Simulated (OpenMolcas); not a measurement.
**MgBrF (SMILES [F][Mg][Br]) at 5 levels**

Aim: a comparison of 5 runs (HF/def2-SVP, B3LYP/6-31G*, PBE0/def2-SVP, B2PLYP/def2-TZVP) of MgBrF. 

The calculation is run with OpenMolcas 26.06.

5 further runs of the same task are left out: 5 set aside as unsound or not needed.

**1. The molecule**

MgBrF: 3 atoms, total charge 0, spin state singlet. As SMILES, `[F][Mg][Br]`. The shape comes from GFN2-xTB, which is rough for such elements, and wasn't checked as a minimum.

Bond lengths: F1–Mg2 1.691 Å, Mg2–Br3 2.298 Å. Angles: F1–Mg2–Br3 177.9°.

**2. Energy and gradient at HF/def2-SVP (run 1)**

calc.inp

```
>>> EXPORT MOLCAS_PRINT=2

&GATEWAY
 BasLib=$CurrDir
 BasisSet
 F.def2-SVP....
 F1 -1.529050 0.819760 -0.757470 angstrom
 End of Basis
 BasisSet
 Mg.def2-SVP....
 Mg2 -0.159160 0.107500 -0.067120 angstrom
 End of Basis
 BasisSet
 Br.def2-SVP....
 Br3 1.688210 -0.927260 0.824590 angstrom
 End of Basis

&SEWARD

&SCF
 Thresholds=1e-10 1e-07 1e-07 1e-05
 PrOrbitals=1

&ALASKA
```

The basis set def2-SVP is read from a file made from the Basis Set Exchange's data (not shown).

Run with:

```bash
$ export MOLCAS_MEM=1860
$ pymolcas calc.inp > calc.log
```

The log of the run:

```text
--- Start Module: gateway ---
[...]
--- Stop Module: gateway /rc=_RC_ALL_IS_WELL_ ---
[...]
      Basis functions           64
[...]
--- Start Module: scf ---
[...]
       Convergence after  12 Iterations
[...]
::    Total SCF energy                              -2871.1468120922
[...]
      Total spin, S                                     0.0000000000
[...]
      Total electronic charge=   56.000000
      Total            charge=   -0.000000
[...]
      Dipole Moment (debye):
      Origin of the operator (angstrom)=    0.8233   -0.4514    0.4026
                   X=  1.6874E-01               Y=  1.0159E-01               Z=  1.8517E-01           Total=  2.7034E-01
      Quadrupole Moment (debye*angstrom):
[...]
--- Stop Module: scf /rc=_RC_ALL_IS_WELL_ ---
[...]
--- Start Module: alaska ---
[...]
 *              Molecular gradients               *
 **************************************************
  Irreducible representation: a
 ------------------------------------------------------------------------------------------
                              X                       Y                       Z
 ------------------------------------------------------------------------------------------
  F1                2.10021256230117E-02   -1.13331955930338E-02    1.03653090257403E-02
  MG2              -1.07528560612806E-02    5.89883175919503E-03   -5.25595986313210E-03
  BR3              -1.02492695617471E-02    5.43436383384055E-03   -5.10934916258776E-03
 ------------------------------------------------------------------------------------------
--- Stop Module: alaska /rc=_RC_ALL_IS_WELL_ ---
[...]
```

It took 3.6 s on 1 thread of Arm Neoverse V2, shared host; peak memory 0.4 GiB.

**3. Energy and gradient at B3LYP/6-31G(d) (spherical functions) (run 2)**

mol.input

```
>>> EXPORT MOLCAS_PRINT=2
&GATEWAY
BasLib
$CurrDir
Coord
3
angstrom
F       -1.529050       0.819760      -0.757470
Mg      -0.159160       0.107500      -0.067120
Br       1.688210      -0.927260       0.824590
Basis
6-31Gs
Group
NoSym
&SEWARD
GridInput
Grid=UltraFine
End of Grid
&SCF
KSDFT
B3LYP
Thresholds
1e-10 1e-07 1e-07 1e-05
PrOrbitals
1
&ALASKA
```

The basis set 6-31G* is read from a file made from the Basis Set Exchange's data (not shown).

Run with:

```bash
$ export MOLCAS_MEM=1860
$ pymolcas mol.input > mol.log
```

The log of the run:

```text
--- Start Module: gateway ---
[...]
--- Stop Module: gateway /rc=_RC_ALL_IS_WELL_ ---
[...]
      Basis functions           64
[...]
--- Start Module: scf ---
[...]
       Convergence after  14 Iterations
[...]
::    Total KS-DFT energy                           -2873.9370590235
[...]
      Total spin, S                                     0.0000000000
[...]
      Total electronic charge=   56.000000
      Total            charge=   -0.000000
[...]
      Dipole Moment (debye):
      Origin of the operator (angstrom)=    0.8233   -0.4514    0.4026
                   X= -1.8747E-01               Y=  2.6597E-01               Z= -5.3580E-03           Total=  3.2545E-01
      Quadrupole Moment (debye*angstrom):
[...]
--- Stop Module: scf /rc=_RC_ALL_IS_WELL_ ---
[...]
--- Start Module: alaska ---
[...]
 *              Molecular gradients               *
 **************************************************
  Irreducible representation: a
 ------------------------------------------------------------------------------------------
                              X                       Y                       Z
 ------------------------------------------------------------------------------------------
  F1                1.78357370919198E-02   -9.62751455980104E-03    8.80101098679109E-03
  MG2              -9.98333325143896E-03    5.49137338256855E-03   -4.87205113675682E-03
  BR3              -7.85240384050212E-03    4.13614117724670E-03   -3.92895985003072E-03
 ------------------------------------------------------------------------------------------
--- Stop Module: alaska /rc=_RC_ALL_IS_WELL_ ---
[...]
```

Run time: 10 s. Hardware: 1 thread of Arm Neoverse V2, shared host; peak memory 0.4 GiB.

Runs 3 to 4 aren't shown in full; the table further down has their settings and results.

**4. The energy at B2PLYP/def2-TZVP (run 5)**

mol.xyz

```xyz
3

F     -1.529050     0.819760    -0.757470
Mg    -0.159160     0.107500    -0.067120
Br     1.688210    -0.927260     0.824590
```

mol.inp

```
&gateway
  baslib = $CurrDir
  coord = mol.xyz
  basis = def2-TZVP
  group = NoSym

&seward
  gridinput
  Grid=UltraFine
  End of Grid

&scf
  ksdft = B2PLYP_SCF
  thresholds = 1e-10 1e-07 1e-07 1e-05
  prorbitals = 1 1

&mbpt2
  frozen = 11
```

The basis set def2-TZVP is read from a file made from the Basis Set Exchange's data (not shown).

Run with:

```bash
$ export MOLCAS_MEM=1860
$ pymolcas mol.inp > mol.log
```

The log of the run:

```text
--- Start Module: gateway ---
[...]
--- Stop Module: gateway /rc=_RC_ALL_IS_WELL_ ---
[...]
      Basis functions          111
[...]
--- Start Module: scf ---
[...]
       Convergence after  13 Iterations
[...]
::    Total KS-DFT energy                           -2873.5424344289
[...]
      Total spin, S                                     0.0000000000
[...]
      Total electronic charge=   56.000000
      Total            charge=   -0.000000
[...]
      Dipole Moment (debye):
      Origin of the operator (angstrom)=    0.8233   -0.4514    0.4026
                   X=  1.0490E-01               Y=  1.2211E-01               Z=  1.4629E-01           Total=  2.1753E-01
      Quadrupole Moment (debye*angstrom):
[...]
--- Stop Module: scf /rc=_RC_ALL_IS_WELL_ ---
[...]
--- Start Module: mbpt2 ---
[...]
 ###    WARNING: MP2 implementation intended for RHF references only         ###
 ###############################################################################
MBPT2 WARNING: Reference function according to RunFile:KS-DFT
I'll assume you know what you're doing and continue
WARNING!
Default frozen orbitals as non valence orbitals is overwritten by user input.
Default values:  17
[...]
       Reference weight ( Cref**2 )         =        0.81719
::    Total MBPT2 energy                            -2874.3816159772
[...]
      Total MBPT2 calculations                           0.65      0.71
--- Stop Module: mbpt2 /rc=_RC_ALL_IS_WELL_ ---
[...]
```

Run time: 20 s. Hardware: 1 thread of Arm Neoverse V2, shared host; peak memory 0.66 GiB.

**5. All runs side by side**

```csv
run,level,integration grid,Cartesian functions,energy (Eh),dipole moment (D),HOMO energy (eV),LUMO energy (eV),wall time
1,HF/def2-SVP,–,no,-2871.146812,0.27,-11.38,0.52,3.6 s
2,B3LYP/6-31G* (spherical functions),UltraFine,no,-2873.937059,0.33,-8.11,-1.91,10 s
3,PBE0/def2-SVP,UltraFine,no,-2873.256292,0.31,-8.50,-1.69,8.4 s
4,B3LYP/6-31G* (Cartesian functions),UltraFine,yes,-2873.947901,0.35,-8.11,-1.91,12 s
5,B2PLYP/def2-TZVP,UltraFine,no,-2873.769013,0.22,-9.56,-0.95,20 s
```

**6. Summary of results**

| quantity | value |
| --- | --- |
| run 5: total energy | -2873.76901 Eh |
| run 5: dipole moment (SCF part) | 0.22 D |
| run 5: HOMO energy (SCF part's orbitals) | -9.56 eV |
| run 5: LUMO energy (SCF part's orbitals) | -0.95 eV |
| run 5: HOMO–LUMO gap (SCF part's orbitals) | 8.62 eV |

What this shows: The dipole moment (its size) runs from 0.22 D (B2PLYP/def2-TZVP) to 0.35 D (B3LYP/6-31G*). The two ends differ in method and basis. A double hybrid's value is that of its SCF part. The HOMO–LUMO gap runs from 6.20 eV (B3LYP/6-31G*) to 11.90 eV (HF/def2-SVP). For B2PLYP the log adds the whole second-order term; the table takes 0.27 of it, as the functional is defined. Totals of different functionals can't be ranked against each other. All runs together took 54 s, the longest 20 s.
